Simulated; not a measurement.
# CH4Cl2Si: harmonic frequencies at the relaxed geometry

At which frequencies does CH4Cl2Si vibrate? Wanted for CH4Cl2Si: harmonic frequencies at the relaxed geometry. SMILES: ClC[SiH2]Cl.

Computed with an electronic-structure code through its Python package. Level of theory: CAM-B3LYP/def2-SVP.

### Step 1. The system

Bond lengths: Cl1–C2 1.717 Å, C2–Si3 1.831 Å, Si3–Cl4 2.150 Å, C2–H5 1.083 Å, C2–H6 1.099 Å, Si3–H7 1.483 Å, Si3–H8 1.438 Å. Angles: Cl1–C2–Si3 108.2°, Cl1–C2–H5 108.0°, Cl1–C2–H6 107.7°, Si3–C2–H5 113.0°, Si3–C2–H6 113.0°, H5–C2–H6 106.6°, C2–Si3–Cl4 107.3°, C2–Si3–H7 112.5°, C2–Si3–H8 113.4°, Cl4–Si3–H7 104.3°, Cl4–Si3–H8 105.5°, H7–Si3–H8 113.1°.

The script holds or builds the structure itself.

### Step 2. Script

ch4cl2si_freq.py reads:

```python
# -*- coding: utf-8 -*-
"""Harmonic frequencies of CH4Cl2Si at its relaxed geometry."""

import logging
import sys

import dft
import numpy as np

logging.basicConfig(stream=sys.stdout, format="%(levelname)s %(message)s")
logger = logging.getLogger("dft_job")
logger.setLevel(logging.INFO)


def main():
    geometry_ang = [
        ("Cl", [-1.6005, 1.5421, -0.1613]),
        ("C", [0.0057, 0.9372, -0.2032]),
        ("Si", [-0.0481, -0.8565, 0.161]),
        ("Cl", [1.9784, -1.5748, 0.133]),
        ("H", [0.5942, 1.4979, 0.5129]),
        ("H", [0.4214, 1.1616, -1.1954]),
        ("H", [-0.5182, -1.1429, 1.5384]),
        ("H", [-0.7407, -1.6216, -0.8411]),
    ]
    molecule = dft.Crystal.molecule()
    for symbol, xyz in geometry_ang:
        molecule = molecule.atom(symbol, xyz)

    calculation = (
        molecule.calculation()
        .basis(gaussian="def2-SVP")
        .functional("cam_b3lyp")
    )
    symbols = [site.symbol for site in molecule.cartesian_sites]
    start = np.array([site.position_ang for site in molecule.cartesian_sites], dtype=float)
    data = calculation.relax(force_tolerance=0.003, max_steps=100).run().report
    end = np.array(data["positions_ang"])

    logger.info("final positions (A) and the move of each atom")
    for symbol, xyz, old in zip(symbols, end, start):
        logger.info(f"{symbol:2s} {xyz[0]:10.5f} {xyz[1]:10.5f} {xyz[2]:10.5f}   {np.linalg.norm(xyz - old):7.4f}")

    # same settings at the minimum
    minimum = dft.Crystal.molecule()
    for symbol, place in zip(symbols, end):
        minimum = minimum.atom(symbol, place.tolist())
    vibrating = (
        minimum.calculation()
        .basis(gaussian="def2-SVP")
        .functional("cam_b3lyp")
        .phonons(temperatures=(200, 600, 100))
    )
    vib = vibrating.run().report["vibrations"]
    sums = vib["harmonic_sums"]
    modes = [m["omega_inv_cm"] for m in sums["modes_at_gamma"] if m["rigid_motion"] == "no"]
    for number, w in enumerate(modes, start=1):
        logger.info(f"mode {number:2d} {w:9.1f} 1/cm {w / 8065.544 * 1000:8.2f} meV")
    print("imaginary modes:", sum(w < 0 for w in modes), " zero-point energy:", round(sums["zero_point_energy_ev"], 4), "eV")
    logger.info("T (K)   F_vib (eV)   S_vib (meV/K)   C_vib (meV/K)")
    for row in zip(sums["temperatures_k"], sums["vibrational_free_energy_ev"], vib["entropy_ev_per_k"], vib["heat_capacity_ev_per_k"]):
        logger.info(f"{row[0]:6.1f} {row[1]:11.4f} {1000 * row[2]:13.4f} {1000 * row[3]:15.4f}")

    # all hydrogen replaced by deuterium
    heavier = vibrating.phonons(masses={"H": 2.014102}).run().report["vibrations"]["harmonic_sums"]
    print("deuterated (1/cm):", " ".join(f"{m['omega_inv_cm']:.0f}" for m in heavier["modes_at_gamma"] if m["rigid_motion"] == "no"))
    print("zero-point energy falls by", round(sums["zero_point_energy_ev"] - heavier["zero_point_energy_ev"], 4), "eV")


if __name__ == "__main__":
    main()
```

### Step 3. What the engine is handed

The package turns the script's settings into the engine's input (first run):

```yaml
crystal:
  periodic: [false, false, false]
  atoms:
    - { symbol: Cl, position_ang: [-1.6005, 1.5421, -0.1613] }
    - { symbol: C, position_ang: [0.0057, 0.9372, -0.2032] }
    - { symbol: Si, position_ang: [-0.0481, -0.8565, 0.161] }
    - { symbol: Cl, position_ang: [1.9784, -1.5748, 0.133] }
    - { symbol: H, position_ang: [0.5942, 1.4979, 0.5129] }
    - { symbol: H, position_ang: [0.4214, 1.1616, -1.1954] }
    - { symbol: H, position_ang: [-0.5182, -1.1429, 1.5384] }
    - { symbol: H, position_ang: [-0.7407, -1.6216, -0.8411] }
basis:
  gaussian:
    orbitals: def2-SVP
hamiltonian:
  xc: cam_b3lyp
relax:
  f_tol: 0.003
  max_steps: 100
```

### Step 4. Launch

Started as:

```console
> python ch4cl2si_freq.py
```

Standard output:

```text
INFO final positions (A) and the move of each atom
INFO Cl   -1.66829    1.53053   -0.15949    0.0688
INFO C     0.03109    0.94745   -0.20679    0.0276
INFO Si    0.01525   -0.89391    0.17651    0.0752
INFO Cl    1.97039   -1.58086    0.12550    0.0125
INFO H     0.61236    1.51689    0.53071    0.0317
INFO H     0.44068    1.15728   -1.20392    0.0215
INFO H    -0.53683   -1.12032    1.53171    0.0300
INFO H    -0.77245   -1.61406   -0.84992    0.0338
INFO mode  1      82.3 1/cm    10.20 meV
INFO mode  2     121.9 1/cm    15.12 meV
INFO mode  3     217.4 1/cm    26.95 meV
INFO mode  4     497.2 1/cm    61.64 meV
INFO mode  5     556.0 1/cm    68.94 meV
INFO mode  6     689.5 1/cm    85.49 meV
INFO mode  7     691.9 1/cm    85.79 meV
INFO mode  8     782.7 1/cm    97.04 meV
INFO mode  9     837.8 1/cm   103.88 meV
INFO mode 10     880.5 1/cm   109.17 meV
INFO mode 11     967.9 1/cm   120.00 meV
INFO mode 12    1111.3 1/cm   137.78 meV
INFO mode 13    1202.9 1/cm   149.13 meV
INFO mode 14    1428.2 1/cm   177.08 meV
INFO mode 15    2290.9 1/cm   284.04 meV
INFO mode 16    2299.1 1/cm   285.06 meV
INFO mode 17    3108.3 1/cm   385.38 meV
INFO mode 18    3178.8 1/cm   394.13 meV
imaginary modes: 0  zero-point energy: 1.2984 eV
INFO T (K)   F_vib (eV)   S_vib (meV/K)   C_vib (meV/K)
INFO  200.0      1.2700        0.3210          0.3548
INFO  300.0      1.2289        0.5018          0.5486
INFO  400.0      1.1696        0.6832          0.7143
INFO  500.0      1.0925        0.8571          0.8431
INFO  600.0      0.9986        1.0200          0.9439
deuterated (1/cm): 76 117 214 362 504 535 637 663 671 701 720 796 978 1055 1638 1664 2259 2360
zero-point energy falls by 0.3096 eV
```

It took 5.2 min on 1 thread of Arm Neoverse V1, shared host; peak memory 0.29 GiB.

### Step 5. Inputs of later runs

The engine's inputs for the other runs:

Run 2, against run 1:

```diff
@@ -4,8 +4,8 @@
-    - { symbol: Cl, position_ang: [-1.6005, 1.5421, -0.1613] }
-    - { symbol: C, position_ang: [0.0057, 0.9372, -0.2032] }
-    - { symbol: Si, position_ang: [-0.0481, -0.8565, 0.161] }
-    - { symbol: Cl, position_ang: [1.9784, -1.5748, 0.133] }
-    - { symbol: H, position_ang: [0.5942, 1.4979, 0.5129] }
-    - { symbol: H, position_ang: [0.4214, 1.1616, -1.1954] }
-    - { symbol: H, position_ang: [-0.5182, -1.1429, 1.5384] }
-    - { symbol: H, position_ang: [-0.7407, -1.6216, -0.8411] }
+    - { symbol: Cl, position_ang: [-1.6682920928358171, 1.5305323576972645, -0.1594913439006433] }
+    - { symbol: C, position_ang: [0.031089278664108256, 0.9474452159823408, -0.20679382501483073] }
+    - { symbol: Si, position_ang: [0.015248210842320302, -0.8939148608410524, 0.176507783455905] }
+    - { symbol: Cl, position_ang: [1.970392243562267, -1.5808567988840434, 0.1254954864139497] }
+    - { symbol: H, position_ang: [0.6123603843464589, 1.5168920298319721, 0.5307126955266929] }
+    - { symbol: H, position_ang: [0.44068296315602185, 1.1572817502921882, -1.2039211087935977] }
+    - { symbol: H, position_ang: [-0.5368346483649363, -1.120317533622569, 1.5317098736097405] }
+    - { symbol: H, position_ang: [-0.772446339370423, -1.614062160456101, -0.8499195612972166] }
@@ -17,3 +17,5 @@
-relax:
-  f_tol: 0.003
-  max_steps: 100
+phonons:
+  temperatures:
+    t_min: 200.0
+    t_max: 600.0
+    t_step: 100.0
```

Run 3, against run 1:

```diff
@@ -4,8 +4,8 @@
-    - { symbol: Cl, position_ang: [-1.6005, 1.5421, -0.1613] }
-    - { symbol: C, position_ang: [0.0057, 0.9372, -0.2032] }
-    - { symbol: Si, position_ang: [-0.0481, -0.8565, 0.161] }
-    - { symbol: Cl, position_ang: [1.9784, -1.5748, 0.133] }
-    - { symbol: H, position_ang: [0.5942, 1.4979, 0.5129] }
-    - { symbol: H, position_ang: [0.4214, 1.1616, -1.1954] }
-    - { symbol: H, position_ang: [-0.5182, -1.1429, 1.5384] }
-    - { symbol: H, position_ang: [-0.7407, -1.6216, -0.8411] }
+    - { symbol: Cl, position_ang: [-1.6682920928358171, 1.5305323576972645, -0.1594913439006433] }
+    - { symbol: C, position_ang: [0.031089278664108256, 0.9474452159823408, -0.20679382501483073] }
+    - { symbol: Si, position_ang: [0.015248210842320302, -0.8939148608410524, 0.176507783455905] }
+    - { symbol: Cl, position_ang: [1.970392243562267, -1.5808567988840434, 0.1254954864139497] }
+    - { symbol: H, position_ang: [0.6123603843464589, 1.5168920298319721, 0.5307126955266929] }
+    - { symbol: H, position_ang: [0.44068296315602185, 1.1572817502921882, -1.2039211087935977] }
+    - { symbol: H, position_ang: [-0.5368346483649363, -1.120317533622569, 1.5317098736097405] }
+    - { symbol: H, position_ang: [-0.772446339370423, -1.614062160456101, -0.8499195612972166] }
@@ -17,3 +17,7 @@
-relax:
-  f_tol: 0.003
-  max_steps: 100
+phonons:
+  temperatures:
+    t_min: 200.0
+    t_max: 600.0
+    t_step: 100.0
+  masses:
+    - { species: H, mass: 2.014102 }
```

### Step 6. The engine's runs

From the records of these 3 runs:

```tsv
run	kind of run	energy from run 2 (eV)	SCF cycles in all	CPU time (s)
1	relaxation	0.0000	62	35
2	phonons	0.0000	299	140
3	phonons	0.0000	299	140
```

### Step 7. Path of the relaxation of run 1

Relaxation path:

```csv
step,energy from step 1 (eV),largest force component (eV/Å)
1,0.0000,2.0868
2,-0.1626,0.8927
3,-0.1926,0.3594
4,-0.1990,0.0766
5,-0.1999,0.0097
6,-0.1999,0.0050
7,-0.1999,0.0006
```

Step 1 is the start.

Before: Bond lengths: Cl1–C2 1.717 Å, C2–Si3 1.831 Å, Si3–Cl4 2.150 Å, C2–H5 1.083 Å, C2–H6 1.099 Å, Si3–H7 1.483 Å, Si3–H8 1.438 Å. Angles: Cl1–C2–Si3 108.2°, Cl1–C2–H5 108.0°, Cl1–C2–H6 107.7°, Si3–C2–H5 113.0°, Si3–C2–H6 113.0°, H5–C2–H6 106.6°, C2–Si3–Cl4 107.3°, C2–Si3–H7 112.5°, C2–Si3–H8 113.4°, Cl4–Si3–H7 104.3°, Cl4–Si3–H8 105.5°, H7–Si3–H8 113.1°.

After: Bond lengths: Cl1–C2 1.797 Å, C2–Si3 1.881 Å, Si3–Cl4 2.073 Å, C2–H5 1.098 Å, C2–H6 1.098 Å, Si3–H7 1.481 Å, Si3–H8 1.481 Å. Angles: Cl1–C2–Si3 107.7°, Cl1–C2–H5 108.3°, Cl1–C2–H6 108.3°, Si3–C2–H5 112.0°, Si3–C2–H6 112.0°, H5–C2–H6 108.3°, C2–Si3–Cl4 108.1°, C2–Si3–H7 109.8°, C2–Si3–H8 109.8°, Cl4–Si3–H7 108.9°, Cl4–Si3–H8 108.9°, H7–Si3–H8 111.2°.

### Step 8. Harmonic frequencies

Frequencies (cm⁻¹; negative: imaginary): 82, 122, 217, 497, 556, 690, 692, 783, 838, 881, 968, 1111, 1203, 1428, 2291, 2299, 3108, 3179.

### Step 9. What came out

| quantity | value |
| --- | --- |
| runs compared | 3 |
| highest frequency | 3179 cm⁻¹ |
| imaginary modes | 0 |
| zero-point energy | 1.298 eV |

**Reading.** Run 1: The relaxation took 6 moves; the largest shift is 0.075 Å, of atom 3 (Si). All frequencies are real, so the geometry is a minimum. The values are harmonic; measured fundamentals also hold anharmonic shifts, mostly downward for stretches. The frequencies are harmonic and unscaled, in a modest basis.
